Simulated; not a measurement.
# NbVS3: from a guess to a relaxed structure, part 2 of 2

Aim: relax a trial structure of NbVS3 and see where it ends.

DFT PBE, scalar-relativistic, plane waves, PAW.

## 3. Relaxation on the finer mesh

Input file input.yaml:

```yaml
crystal:
  lattice:
    - [4.32704448, 0.0, 0.0]
    - [0.0, 4.46662656, 0.0]
    - [0.0, 0.0, 4.70224108]
  atoms:
    - { symbol: Nb, position: [0.0, 0.0, 0.0], spin: 2.42 }
    - { symbol: V, position: [0.5, 0.5, 0.5], spin: 1.12 }
    - { symbol: S, position: [0.0, 0.5, 0.5], spin: -0.13 }
    - { symbol: S, position: [0.5, 0.5, 0.0] }
    - { symbol: S, position: [0.5, 0.0, 0.5], spin: -0.13 }
basis:
  ecutwfc: 420
kpoints:
  mp_grid: { grid: [10, 8, 8] }
hamiltonian:
  xc: pbe
scf:
  occupations: { method: gaussian, width: 0.1 }
output:
  forces: true
  stress: true
  eigenvalues: true
  populations: true
  write_density: true
  write_potential: true
  elf: true
  volumetric_format: npy
magnetization:
  spin_polarized: true
relax:
  adjacent_minimum: "off"
  f_tol: 0.01
  max_steps: 80
  cell: { stress_tol: 0.05 }
```

Started as:

```sh
$ dft run input.yaml --threads 1 --pin off --max-ram 2560MiB --backend cpu --events-out ev --progress --plain --runs-dir out
```

Standard output:

```text
Warning: RAYON_NUM_THREADS=1 ignored (pool sized by the plan → 1); use --threads N
Engine: dft, x86_64-unknown-linux-gnu
Pseudopotentials: kind: paw
Pseudopotential: Nb, paw, valence charge 13, recommended cutoff 420 eV (normal), Nb.paw
Pseudopotential: V, paw, valence charge 13, recommended cutoff 420 eV (normal), V.paw
Pseudopotential: S, paw, valence charge 6, recommended cutoff 420 eV (normal), S.paw
Functional definition: PBE
  parameter kappa = 0.804
  parameter beta = 0.06672455060314922
  exchange = pbe_x(kappa = kappa, mu = beta*pi^2/3)
  correlation = pbe_c(beta = beta)
Crystal: 5 atoms, lattice volume = 90.882 Å³
Basis set: ecut = 420 eV, 1783 PW (Γ), exchange–correlation on 60×60×64 points (8 copies of the dense FFT grid, shifted against one another)
Bands: 29, of which v1, the nominal top of the filled ones, is band 22 counted from 1 (21 counted from 0)
Symmetry: 8 space group operations
Space group: Pmmm (ITA 47), of the structure as read, at distance tolerance 4.5e-5 Å
Magnetic group: BNS 47.249 (UNI 347), of the structure as read, at distance tolerance 4.5e-5 Å
k-points: 150 of 640
Non-local potential: Nb, projectors of the file, l = 0: 3, l = 1: 2, l = 2: 2, l = 3: 1
Non-local potential: V, projectors of the file, l = 0: 3, l = 1: 2, l = 2: 3, l = 3: 1
Non-local potential: S, projectors of the file, l = 0: 2, l = 1: 2, l = 2: 2
PAW form: soft (Blöchl's): semilocal exchange-correlation on the pseudo side does not see the compensation charge
PAW one-centre angular grid: Nb, 590 points (default); XC on 64 Gauss nodes
PAW one-centre angular grid: V, 590 points (default); XC on 64 Gauss nodes
PAW one-centre angular grid: S, 110 points (default); XC on 64 Gauss nodes
Initial density: superposition of atomic densities (chi_scale 0.1, normalization cell, long waves kept (reshape's long-wave potential 0.00 eV rms))
Starting moments: Σ|m| = 3.8 μB on 4 of 5 sites
Initial wavefunctions: pseudopotential atomic-orbital guess
Functional: x = pbe(κ = 0.804, μ = 0.2195149727645171), c = pbe(β = 0.06672455060314922)
SCF iter   1: F=—  HF=-10167.662033 eV  |F-HF|=—  |Δ(HF+E_count)|=         —  Δρ=1.92e-2 (↑1.92e-2 ↓1.87e-2)  dr2=2.13e0  dr2_m=3.30e-2  M=3.118 μB ∫|m|=3.669 μB  β_m=0.30  ethr=3.10e-3  ⟨swp⟩=5.7  Hψ=34262  notcnv=0
Mixer restart at iter 1: flushing history
preconditioner: auto → Kerker (q_TF=auto, 2.418 Å⁻¹)  [metal: Δε(μ)=0.000 eV  Ē_g=7.050 eV  σ=0.100 eV  W_gap=0.00  n_scr=18 (ndim 8)  ℏωp=20.6 eV  f_vac=0.000  D(μ)=5.06/eV (n_scr^D=48)]
spin=Collinear: Kerker preconditioning applied to the charge; magnetization (m = ρ↑ − ρ↓) channel mixes plain (no charge-response kernel on spin).
SCF iter   2: F=—  HF=-10168.943074 eV  |F-HF|=—  |Δ(HF+E_count)|=    1.28e0  Δρ=1.56e-2 (↑1.56e-2 ↓1.50e-2)  dr2=1.86e0  dr2_m=1.90e-2  M=3.122 μB ∫|m|=3.712 μB  β_m=0.65  ethr=3.10e-3  ⟨swp⟩=2.0  Hψ=12341  notcnv=0  defer=126
SCF iter   3: F=—  HF=-10170.278209 eV  |F-HF|=—  |Δ(HF+E_count)|=    1.34e0  Δρ=7.76e-3 (↑7.76e-3 ↓7.18e-3)  dr2=3.59e-1  dr2_m=3.67e-3  M=3.237 μB ∫|m|=3.861 μB  β_m=0.82  ethr=3.10e-3  ⟨swp⟩=6.0  Hψ=60495  notcnv=0  defer=7
automatic band count: the SCF goes on with 34 bands, as 29 were too few: the levels above may hold too much charge
SCF iter   4: F=—  HF=-10170.373461 eV  |F-HF|=—  |Δ(HF+E_count)|=   9.53e-2  Δρ=4.43e-3 (↑4.43e-3 ↓2.84e-3)  dr2=7.75e-2  dr2_m=3.65e-3  M=3.309 μB ∫|m|=3.982 μB  β_m=0.79  ethr=8.15e-4  ⟨swp⟩=2.3  Hψ=21135  notcnv=0  defer=1153
SCF iter   5: F=—  HF=-10170.378130 eV  |F-HF|=—  |Δ(HF+E_count)|=         —  Δρ=6.29e-3 (↑6.29e-3 ↓2.19e-3)  dr2=6.28e-2  dr2_m=9.84e-3  M=3.401 μB ∫|m|=4.200 μB  β_m=0.79  ethr=1.76e-4  ⟨swp⟩=2.3  Hψ=16215  notcnv=0  defer=1179
Mixer restart at iter 5: flushing history
SCF iter   6: F=—  HF=-10170.392540 eV  |F-HF|=—  |Δ(HF+E_count)|=   1.44e-2  Δρ=2.87e-3 (↑2.87e-3 ↓1.03e-3)  dr2=9.82e-3  dr2_m=1.88e-3  M=3.422 μB ∫|m|=4.270 μB  β_m=0.78  ethr=1.43e-4  ⟨swp⟩=2.0  Hψ=19171  notcnv=0  defer=1188
SCF iter   7: F=—  HF=-10170.390044 eV  |F-HF|=—  |Δ(HF+E_count)|=   2.50e-3  Δρ=7.43e-4 (↑7.43e-4 ↓4.67e-4)  dr2=1.81e-3  dr2_m=7.11e-5  M=3.409 μB ∫|m|=4.259 μB  β_m=0.79  ethr=2.23e-5  ⟨swp⟩=2.0  Hψ=19504  notcnv=0  defer=1189
SCF iter   8: F=—  HF=-10170.390126 eV  |F-HF|=—  |Δ(HF+E_count)|=   8.13e-5  Δρ=1.01e-3 (↑1.01e-3 ↓2.12e-4)  dr2=1.36e-3  dr2_m=2.45e-4  M=3.411 μB ∫|m|=4.262 μB  β_m=0.90  ethr=4.11e-6  ⟨swp⟩=2.6  Hψ=15763  notcnv=0  defer=1187
SCF iter   9: F=—  HF=-10170.390640 eV  |F-HF|=—  |Δ(HF+E_count)|=   5.15e-4  Δρ=4.42e-4 (↑4.42e-4 ↓1.00e-4)  dr2=2.82e-4  dr2_m=4.67e-5  M=3.412 μB ∫|m|=4.261 μB  β_m=0.95  ethr=3.09e-6  ⟨swp⟩=1.7  Hψ=10933  notcnv=0  defer=1188
SCF iter  10: F=—  HF=-10170.390641 eV  |F-HF|=—  |Δ(HF+E_count)|=   9.35e-7  Δρ=3.63e-5 (↑3.51e-5 ↓3.63e-5)  dr2=2.36e-6  dr2_m=6.68e-7  M=3.413 μB ∫|m|=4.264 μB  β_m=0.97  ethr=6.41e-7  ⟨swp⟩=2.1  Hψ=13247  notcnv=0  defer=1189
SCF iter  11: F=—  HF=-10170.390594 eV  |F-HF|=—  |Δ(HF+E_count)|=   4.75e-5  Δρ=3.37e-5 (↑3.37e-5 ↓1.07e-5)  dr2=1.17e-6  dr2_m=2.83e-7  M=3.414 μB ∫|m|=4.265 μB  β_m=0.99  ethr=5.37e-9  ⟨swp⟩=2.0  Hψ=16881  notcnv=0  defer=1189
SCF iter  12: F=—  HF=-10170.390594 eV  |F-HF|=—  |Δ(HF+E_count)|=   6.11e-9  Δρ=8.14e-6 (↑8.14e-6 ↓3.83e-6)  dr2=1.84e-7  dr2_m=5.80e-9  M=3.414 μB ∫|m|=4.265 μB  β_m=0.99  ethr=2.66e-9  ⟨swp⟩=2.0  Hψ=16175  notcnv=0  defer=1189
SCF iter  13: F=—  HF=-10170.390594 eV  |F-HF|=—  |Δ(HF+E_count)|=   2.48e-8  Δρ=2.87e-6 (↑2.87e-6 ↓1.09e-6)  dr2=1.46e-8  dr2_m=1.04e-9  M=3.414 μB ∫|m|=4.265 μB  β_m=1.00  ethr=4.18e-10  ⟨swp⟩=1.6  Hψ=10855  notcnv=0  defer=1189
SCF iter  14: F=-10170.390594 eV  HF=-10170.390594 eV  |F-HF|=1.24e-8  |Δ(HF+E_count)|=   7.42e-9  Δρ=2.19e-6 (↑2.19e-6 ↓1.01e-6)  dr2=1.39e-8  dr2_m=3.36e-10  M=3.414 μB ∫|m|=4.265 μB  ethr=3.32e-11  ⟨swp⟩=9.6  Hψ=61325  notcnv=0
SCF 1 converged in 14 iterations: F = -10170.390594 eV  dr2 = 1.39e-8
relax step   1: F+E_penalty+E_count = -10170.39059355 eV  Δ(F+E_penalty+E_count) = +0.000e0 eV  max|allowed force component| = 8.141e-29 eV/Å  Δτ_max = 0.0000 Å  P = +3.192 GPa  Ω = 90.882 Å³  (14 SCF iters, dr2 threshold 1.00e-7 eV, accepted)
[... 20 lines left out ...]
relax step   2: F+E_penalty+E_count = -10170.46007421 eV  Δ(F+E_penalty+E_count) = -6.948e-2 eV  max|allowed force component| = 1.933e-29 eV/Å  Δτ_max = 0.0000 Å  P = +0.827 GPa  Ω = 93.005 Å³  energy of the carried Pulay correction = -3.395e-4 eV  (10 SCF iters, dr2 threshold 5.00e-7 eV, accepted)
[... 15 lines left out ...]
relax step   3: F+E_penalty+E_count = -10170.49584844 eV  Δ(F+E_penalty+E_count) = -3.577e-2 eV  max|allowed force component| = 3.704e-28 eV/Å  Δτ_max = 0.0000 Å  P = +0.009 GPa  Ω = 93.654 Å³  energy of the carried Pulay correction = -4.575e-4 eV  (9 SCF iters, dr2 threshold 5.00e-7 eV, accepted)
[... 14 lines left out ...]
relax step   4: F+E_penalty+E_count = -10170.50249855 eV  Δ(F+E_penalty+E_count) = -6.650e-3 eV  max|allowed force component| = 4.311e-28 eV/Å  Δτ_max = 0.0000 Å  P = +0.038 GPa  Ω = 93.533 Å³  energy of the carried Pulay correction = -4.522e-4 eV  (9 SCF iters, dr2 threshold 5.00e-7 eV, accepted)
[... 12 lines left out ...]
relax step   5: F+E_penalty+E_count = -10170.50249931 eV  Δ(F+E_penalty+E_count) = -7.558e-7 eV  max|allowed force component| = 4.201e-28 eV/Å  Δτ_max = 0.0000 Å  P = -0.000 GPa  Ω = 93.586 Å³  energy of the carried Pulay correction = -4.603e-4 eV  (7 SCF iters, dr2 threshold 8.71e-9 eV, accepted)
[... 14 lines left out ...]
relax step   6: F+E_penalty+E_count = -10170.50313516 eV  Δ(F+E_penalty+E_count) = -6.359e-4 eV  max|allowed force component| = 3.979e-28 eV/Å  Δτ_max = 0.0000 Å  P = +0.008 GPa  Ω = 93.586 Å³  stress off target by 1.90e-2 GPa  SCF on the basis re-selected at this cell (its energy is not comparable with the rows above)  (9 SCF iters)
basis re-selected at this cell: Δ(F+E_penalty+E_count) = -6.359e-4 eV, ΔP = +0.008 GPa vs the last step (what re-selecting the basis moved, of the pressure what is left beyond the Pulay correction that the steps carried, after the strain that the cell walked since its last selection, with what the two solves' SCF thresholds leave and, on support functions, any second-order correction that the steps lacked; it is no measure of the basis error at this ecutwfc). The dense FFT grid was sized anew with the basis: this SCF ran on 32×32×32 points, the steps before it on 30×30×32, so part of this shift can come from that change (see relax.cell in the input reference). This SCF's stress stands 1.90e-2 GPa from its target on what of the cell is left free (relax.cell.stress_tol is 5.00e-2 GPa) and its largest allowed force component is 3.98e-28 eV/Å (relax.f_tol is 1.00e-2 eV/Å): within both
SCF converged after 9 iterations
Magnetization: 3.6483 μB (23.8241 up, 20.1759 down)
Absolute magnetization: 4.5975 μB (∫|ρ↑−ρ↓|, with the PAW one-centre terms)
Spin contamination: 0.1906 ħ² per cell (⟨S²⟩ above its minimum at these occupations)
Per-site moments (μB) at R_I (Å): [(2.275326788335883, 1.3241947524330866), (1.1057011624950266, 0.936248999978039), (-0.1227693934775566, 0.936248999978039), (-0.12307323167478357, 0.9365229852515532), (-0.12309174838422601, 0.9364451678616561)]
Free energy (F): -10170.503135 eV
Harris-Foulkes:  -10170.503135 eV  (|F-HF|=1.46e-11)
Internal energy: -10170.479342 eV  (E = F + TS)
E sigma→0 (E₀):  -10170.491238 eV
Entropy (-TS):   -0.023793 eV (-4.759 meV/atom)
Fermi energy:    10.442779 eV
--- Per-component energies (eV) ---
  E_band       = -352.381782
  E_kinetic    = 1047.439435
  E_local      = -2713.765060  (includes V_loc(G=0)·N_el)
  E_nonlocal   = 164.695776
  E_hartree    = 1053.701577
  E_xc         = -594.141558
  E_vxc        = -636.520122  (∫ρ·V_xc dr)
  E_paw        = -5988.771463  (= ΣΔE_a)
  E_vpaw       = -321.635082  (= ΣTr[D̂ρ^β])
  E_aug_tail   = 0.000269  (compensation charges beyond the density's cutoff)
  E_ewald      = -3139.638318
  E_smearing   = -0.023793  (= −TS)
  E_closure    = -0.000000  (closes the sum)
  Σ components = -10170.503135   (vs F -10170.503135, Δ=0.00e0)
--- Forces (eV/Å), atoms counted from 1 ---
  atom   1  Nb     0.00000000     0.00000000     0.00000000
  atom   2  V     -0.00000000     0.00000000     0.00000000
  atom   3  S     -0.00000000     0.00000000     0.00000000
  atom   4  S      0.00000000     0.00000000     0.00000000
  atom   5  S     -0.00000000     0.00000000     0.00000000
  max |Σ_I F_I| component: 5.35e-28 eV/Å
--- Stress (GPa, compression-positive) ---
        0.018985       0.000000       0.000000
        0.000000       0.005719       0.000000
        0.000000       0.000000      -0.000727
  P = ⅓ Tr σ = 0.0080 GPa (0.080 kbar)
--- Band table (eV; the first three rows and the last of 300) ---
  k-point 0 ↑: bands = ["-54.8206", "-45.9575", "-28.7199", "-28.7199", "-28.7152", "-22.0742", "-22.0732", "-22.0732", "-4.3025", "-2.0837", "-2.0814", "5.2108", "5.2113", "5.2138", "8.5006", "8.5011", "8.5012", "8.5963", "8.5995", "8.5996", "9.1372", "9.1392", "9.5393", "9.5394", "9.5412", "10.0958", "10.0964", "10.0965", "10.5370", "11.0764", "11.0789", "16.8209", "17.8479", "17.8484"]
[... 3 lines left out ...]
--- Relaxed structure (5 steps of the walk, 5 accepted, 1 SCFs on fresh bases) ---
  F+E_penalty+E_count = -10170.50313516 eV   max|allowed force component| = 3.979e-28 eV/Å   (the final SCF, on the basis selected at the relaxed cell)
  cell:  # Å, volume = 93.5859 Å³
    - [4.539389090802613, 0.0, 0.0]
    - [0.0, 4.54034020781409, 0.0]
    - [0.0, 0.0, 4.5407175042499555]
  atoms:
    - { symbol: Nb, position: [9.439158256879552e-90, 0.0, 0.0] }
    - { symbol: V, position: [0.5, 0.5, 0.5000000000000001] }
    - { symbol: S, position: [-6.897846418488903e-90, 0.5, 0.5000000000000001] }
    - { symbol: S, position: [0.5, 0.5, 0.0] }
    - { symbol: S, position: [0.5, 0.0, 0.5000000000000001] }
--- Löwdin populations: 5 sites ---
  site symbol       q [e]    m [muB]
     0     Nb     12.3380     2.8156
     1      V     12.4303     1.4130
     2      S      6.3284    -0.2110
     3      S      6.3284    -0.2117
     4      S      6.3282    -0.2118
  spilling = 0.005606 (of n_electrons = 44.000000)
```

Run time: 2.7 min. Hardware: 1 thread of AMD EPYC 9R45 (Zen 5), shared host; peak memory 1 GiB.

The steps of the relaxation:

| step | E - E(step 1) (eV/cell) | largest force component (eV/Å) | pressure (GPa) | volume (Å³) |
| --- | --- | --- | --- | --- |
| 1 | 0.0000 | 0.0000 | 3.19 | 90.88 |
| 2 | -0.0695 | 0.0000 | 0.83 | 93.00 |
| 3 | -0.1053 | 0.0000 | 0.01 | 93.65 |
| 4 | -0.1119 | 0.0000 | 0.04 | 93.53 |
| 5 | -0.1119 | 0.0000 | 0.00 | 93.59 |
| 6 | -0.1125 | 0.0000 | 0.01 | 93.59 |

Step 1 is the start. Step 6 repeats the geometry before it on a plane-wave basis chosen anew for that cell, so its energy need not be comparable with the rows above.

|  | before | after | change |
| --- | --- | --- | --- |
| a (Å) | 4.327 | 4.539 | +4.9 % |
| b (Å) | 4.467 | 4.540 | +1.7 % |
| c (Å) | 4.702 | 4.541 | -3.4 % |
| volume (Å³/atom) | 18.18 | 18.72 | +3.0 % |
| shortest distance (Å) | 2.164 | 2.270 | +4.9 % |
| space group (0.01 Å) | Pmmm | Pm-3m | changed |

Site by site:

```
atom  moment in the atom's sphere (μB)  Löwdin electrons
 Nb1                              2.28             12.34
  V2                              1.11             12.43
  S3                             -0.12              6.33
  S4                             -0.12              6.33
  S5                             -0.12              6.33
```

The Löwdin counts miss 0.25 of the 44 electrons, which the atomic orbitals do not span, so they are no charges.

Density in a lattice plane of the grid's cell (edges 4.54 and 4.54 Å, at 0.500 of the third edge), which holds V and S.

Values in e/Å³, 12 rows by 12 columns:
```
 0.05  0.06  0.10  0.27  0.75  1.12  1.00  1.12  0.75  0.27  0.10  0.06
 0.10  0.10  0.11  0.19  0.45  0.86  1.06  0.86  0.45  0.19  0.11  0.10
 0.32  0.27  0.19  0.17  0.27  0.46  0.58  0.46  0.27  0.17  0.19  0.27
 0.88  0.75  0.45  0.27  0.32  0.91  1.50  0.91  0.32  0.27  0.45  0.75
 0.84  1.12  0.86  0.46  0.91  4.91  8.64  4.91  0.91  0.46  0.86  1.12
 0.16  1.00  1.06  0.58  1.50  8.64 14.97  8.64  1.50  0.58  1.06  1.00
 0.84  1.12  0.86  0.46  0.91  4.91  8.64  4.91  0.91  0.46  0.86  1.12
 0.88  0.75  0.45  0.27  0.32  0.91  1.50  0.91  0.32  0.27  0.45  0.75
 0.32  0.27  0.19  0.17  0.27  0.46  0.58  0.46  0.27  0.17  0.19  0.27
 0.10  0.10  0.11  0.19  0.45  0.86  1.06  0.86  0.45  0.19  0.11  0.10
 0.05  0.06  0.10  0.27  0.75  1.12  1.00  1.12  0.75  0.27  0.10  0.06
 0.04  0.05  0.10  0.32  0.88  0.84  0.16  0.84  0.88  0.32  0.10  0.05
```
Columns run along the first of these edges and rows up along the second, over one cell in 12 and 12 even steps from the bottom left corner. Atoms in the plane (fractional): V at (0.50, 0.50), S at (1.00, 0.50), S at (0.50, 0.00).

ELF in the same plane.

Ten even steps from ' ' (0.01) to '@' (0.86):
```
      ..::++##@@@@%%**::..::**%%@@@@##++::..    
        ..--**%%@@@@%%##**##%%@@@@%%**--..      
::::......::==##%%@@@@@@@@@@@@@@%%##==::......::
++==--::....::==**%%%%@@@@@@%%%%**==::....::--==
%%####++--::::::--====++++++====--::::::--++####
@@@@@@%%**==::......................::==**%%@@@@
@@@@@@@@@@##--....::--==++==--::....--##@@@@@@@@
**##%%@@@@%%==::::++##%%%%%%##++::::==%%@@@@%%##
..::**@@@@%%++::--**%%%%%%%%%%**--::++%%@@@@**::
    ++@@@@@@++::--##%%%%%%%%%%##--::++@@@@@@++  
..::**@@@@%%++::--**%%%%%%%%%%**--::++%%@@@@**::
**##%%@@@@%%==::::++##%%%%%%##++::::==%%@@@@%%##
@@@@@@@@@@##--....::--==++==--::....--##@@@@@@@@
@@@@@@%%**==::......................::==**%%@@@@
%%####++--::::::--====++++++====--::::::--++####
++==--::....::==**%%%%@@@@@@%%%%**==::....::--==
::::......::==##%%@@@@@@@@@@@@@@%%##==::......::
        ..--**%%@@@@%%##**##%%@@@@%%**--..      
      ..::++##@@@@%%**::..::**%%@@@@##++::..    
      ..::++%%@@@@%%==      ==%%@@@@%%++::..    
```
Columns run along the first of these edges and rows up along the second, over one cell in 24 and 20 even steps from the bottom left corner. Atoms in the plane (fractional): V at (0.50, 0.50), S at (1.00, 0.50), S at (0.50, 0.00).

Both are smooth fields of the valence electrons: close to the nuclei they are not physical.

Spin density (up less down) in a lattice plane of the grid's cell (edges 4.54 and 4.54 Å, at 0.500 of the third edge), which holds V and S.

Ten even steps from ' ' (-0.06 e/Å³) to '@' (1.43 e/Å³):
```
                                                
                                                
                                                
                                                
                                                
                                                
                  ......  ......                
                ..::----------::..              
                  ::==**##**==::                
                  ::++%%@@%%++::                
                  ::==**##**==::                
                ..::----------::..              
                  ......  ......                
                                                
                                                
                                                
                                                
                                                
                                                
                                                
```
Columns run along the first of these edges and rows up along the second, over one cell in 24 and 20 even steps from the bottom left corner. Atoms in the plane (fractional): V at (0.50, 0.50), S at (1.00, 0.50), S at (0.50, 0.00).

Maxima of ELF outside the ion cores: 0.87 in the shell around S, 0.8 Å from S.

## 4. Outcome

The summary covers parts 1 to 2. Changes of volume or cell count from the first structure of part 1.

```
                              quantity                                                                      value
symmetry at the end (tolerance 0.05 Å)                                                space group Pm-3m (No. 221)
                     conventional cell  a = 4.540 Å, b = 4.540 Å, c = 4.540 Å, α = 90.00°, β = 90.00°, γ = 90.00°
                                volume                                                              18.72 Å³/atom
              energy over the elements                                                              +0.08 eV/atom
                       gap on the mesh                                                               none (metal)
                          total moment                                                               3.65 μB/cell
```

The symmetry goes from space group Pmmm (No. 47) to space group Pm-3m (No. 221) (read at 0.05 Å; 0.001 Å gives P4/mmm (No. 123)), and the volume per atom grows by 3.0 % from the first guess. The formation energy is positive, so the separate elements lie lower. No finished test with a distortion of lower symmetry is shown, so the end may be a saddle point. Other magnetic orders were not searched.
